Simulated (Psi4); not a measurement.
# wB97M-V/def2-TZVP (core potential, sweep point 5) run of InF3 (SMILES [F][In]([F])[F])

What is the vertical singlet–triplet gap of InF3 at wB97M-V/def2-TZVP (core potential, sweep point 5)? 

The results are computed with Psi4 1.11.

4 further runs of the same task are left out: 4 set aside as unsound or not needed.

## Step 1: The molecule

InF3 has 4 atoms, charge 0, and is taken as a singlet. SMILES: `[F][In]([F])[F]`. The shape is that of a PBE0-D4/def2-TZVP optimisation.

Bond lengths: F1–In2 1.918 Å, In2–F3 1.918 Å, In2–F4 1.918 Å. Angles: F1–In2–F3 120.0°, F1–In2–F4 120.0°, F3–In2–F4 120.0°.

## Step 2: The energy at wB97M-V/def2-TZVP (core potential, sweep point 5)

The input, f3in.py:

```python
import psi4

psi4.set_memory('1600 MB')
psi4.set_num_threads(1)
psi4.set_output_file('output.dat', False)

m = psi4.geometry("""
0 1
F     -2.46741540    -0.70959216     2.53185506
In     0.02626719    -0.02853486    -0.00963760
F      3.34122476    -1.46850617     0.27155364
F     -0.79557470     2.09268271    -2.83213254
units bohr
symmetry c1
""")

options = {'basis': 'def2-TZVP', 'puream': True, 'scf_type': 'pk', 'dft_radial_points': 75, 'dft_spherical_points': 302}
psi4.set_options(options)

e = psi4.energy('WB97M-V', molecule=m)
print(f'WB97M-V energy: {e:.10f} Eh')
```

On the command line:

```console
$ python f3in.py
```

output.dat:

```text
[...]
    !!!  WARNING: ECP capability is in beta. Please check occupations closely.  !!!
[...]
  Running in c1 symmetry.
[...]
  Nuclear repulsion =  195.109742953161657
[...]
  Multiplicity = 1
[...]
  Nalpha       = 24
  Nbeta        = 24
[...]
    Number of basis functions: 143
[...]
   @RKS iter   1:  -489.50976369222184   -1.60481e+00   6.03189e-03 DIIS/ADIIS
[...]
   @RKS iter   8:  -489.75924073526858   -3.17168e-07   6.38467e-07 DIIS
[...]
    Orbital Energies [Eh]
    ---------------------
    Doubly Occupied:
       1A    -24.880642     2A    -24.880637     3A    -24.880631
       4A     -4.888362     5A     -3.292248     6A     -3.278386
       7A     -3.278384     8A     -1.285071     9A     -1.280422
      10A     -1.280419    11A     -0.952746    12A     -0.952745
      13A     -0.952317    14A     -0.939922    15A     -0.939921
      16A     -0.605792    17A     -0.544859    18A     -0.544850
      19A     -0.530819    20A     -0.512377    21A     -0.511771
      22A     -0.511768    23A     -0.500973    24A     -0.500972
[...]
  @RKS Final Energy:  -489.75924073526858
   => Energetics <=
    Nuclear Repulsion Energy =            195.1097429531616569
    One-Electron Energy =               -1142.8483969770918520
    Two-Electron Energy =                 492.6413163705119587
    DFT Exchange-Correlation Energy =     -34.8563312637516560
    Empirical Dispersion Energy =           0.0000000000000000
    VV10 Nonlocal Energy =                  0.1944281819013117
    Total Energy =                       -489.7592407352685768
[...]
 Multipole Moments:
 ------------------------------------------------------------------------------------
     Multipole            Electronic (a.u.)      Nuclear  (a.u.)        Total (a.u.)
 ------------------------------------------------------------------------------------
 L = 1.  Multiply by 2.5417464519 to convert [e a0] to [Debye]
 Dipole X            :          0.0023804           -0.0020947            0.0002857
 Dipole Y            :         -0.0008103            0.0006982           -0.0001121
 Dipole Z            :         -0.0007639            0.0006982           -0.0000657
 Magnitude           :                                                    0.0003138
[...]
```

On the terminal:

```text
WB97M-V energy: -489.7592407353 Eh
```

Run time: 42 s. Hardware: 1 thread of AMD EPYC 9R14 (Zen 4), shared host; peak memory 1.1 GiB.

## Step 3: The triplet, same level

The input, job.py:

```python
import psi4

psi4.set_memory('1600 MB')
psi4.set_num_threads(1)
psi4.core.set_output_file('f3in.out', False)

mol = psi4.geometry("""
0 3
F     -2.46741540    -0.70959216     2.53185506
In     0.02626719    -0.02853486    -0.00963760
F      3.34122476    -1.46850617     0.27155364
F     -0.79557470     2.09268271    -2.83213254
units bohr
symmetry c1
""")

options = {'basis': 'def2-TZVP', 'reference': 'uks', 'puream': True, 'scf_type': 'pk', 'dft_radial_points': 75, 'dft_spherical_points': 302, 'maxiter': 150}
psi4.set_options(options)

energy_value = psi4.energy("wb97m-v", molecule=mol)
print(f'total energy {energy_value:.8f} hartree = {energy_value * 27.211386:.5f} eV')
```

On the command line:

```console
$ python job.py
```

f3in.out:

```text
[...]
    !!!  WARNING: ECP capability is in beta. Please check occupations closely.  !!!
[...]
  Running in c1 symmetry.
[...]
  Nuclear repulsion =  195.109742953161657
[...]
  Multiplicity = 3
[...]
  Nalpha       = 25
  Nbeta        = 23
[...]
    Number of basis functions: 143
[...]
   @UKS iter   1:  -489.34825717163972   -1.44330e+00   5.03257e-03 ADIIS/DIIS
[...]
   @UKS iter  20:  -489.53036563597487   -6.73013e-08   6.80218e-07 DIIS
[...]
   @S^2 Observed:                2.012982370E+00
[...]
    Orbital Energies [Eh]
    ---------------------
    Alpha Occupied:
       1A    -24.934988     2A    -24.934162     3A    -24.924856
       4A     -4.858433     5A     -3.253442     6A     -3.252013
       7A     -3.250607     8A     -1.336403     9A     -1.333447
      10A     -1.325233    11A     -0.923558    12A     -0.921087
      13A     -0.919331    14A     -0.919023    15A     -0.918124
      16A     -0.650930    17A     -0.606183    18A     -0.597147
      19A     -0.569281    20A     -0.567728    21A     -0.564159
      22A     -0.554708    23A     -0.548673    24A     -0.547614
      25A     -0.279610
    Alpha Virtual:
[...]
  @UKS Final Energy:  -489.53036563597487
   => Energetics <=
    Nuclear Repulsion Energy =            195.1097429531616569
    One-Electron Energy =               -1142.3437474757884047
    Two-Electron Energy =                 492.2895661700201799
    DFT Exchange-Correlation Energy =     -34.7793418138942840
    Empirical Dispersion Energy =           0.0000000000000000
    VV10 Nonlocal Energy =                  0.1934145305259672
    Total Energy =                       -489.5303656359748743
[...]
 Multipole Moments:
 ------------------------------------------------------------------------------------
     Multipole            Electronic (a.u.)      Nuclear  (a.u.)        Total (a.u.)
 ------------------------------------------------------------------------------------
 L = 1.  Multiply by 2.5417464519 to convert [e a0] to [Debye]
 Dipole X            :          0.0158530           -0.0020947            0.0137583
 Dipole Y            :         -0.0048950            0.0006982           -0.0041968
 Dipole Z            :         -0.0023615            0.0006982           -0.0016633
 Magnitude           :                                                    0.0144800
[...]
```

The script printed:

```text
total energy -489.53036564 hartree = -13320.79974 eV
```

Run time: 1.7 min. Hardware: 1 thread of AMD EPYC 9R14 (Zen 4), shared host; peak memory 1.1 GiB.

## Step 4: Results

Level: wB97M-V/def2-TZVP (core potential, sweep point 5).

| quantity | value |
| --- | --- |
| singlet: total energy | -489.75924 Eh |
| singlet: dipole moment | 0.00 D |
| singlet: HOMO energy | -13.63 eV |
| singlet: LUMO energy | -1.37 eV |
| singlet: HOMO–LUMO gap | 12.26 eV |
| triplet: total energy | -489.53037 Eh |
| triplet: dipole moment | 0.04 D |
| triplet: HOMO energy (highest over α and β) | -7.61 eV |
| triplet: LUMO energy (lowest over α and β) | -7.60 eV |
| triplet: ⟨S²⟩ | 2.013 |
| vertical energy of the triplet above the singlet | 6.228 eV |

**Reading.** At this shape the triplet lies 6.23 eV (601 kJ/mol) above the singlet.
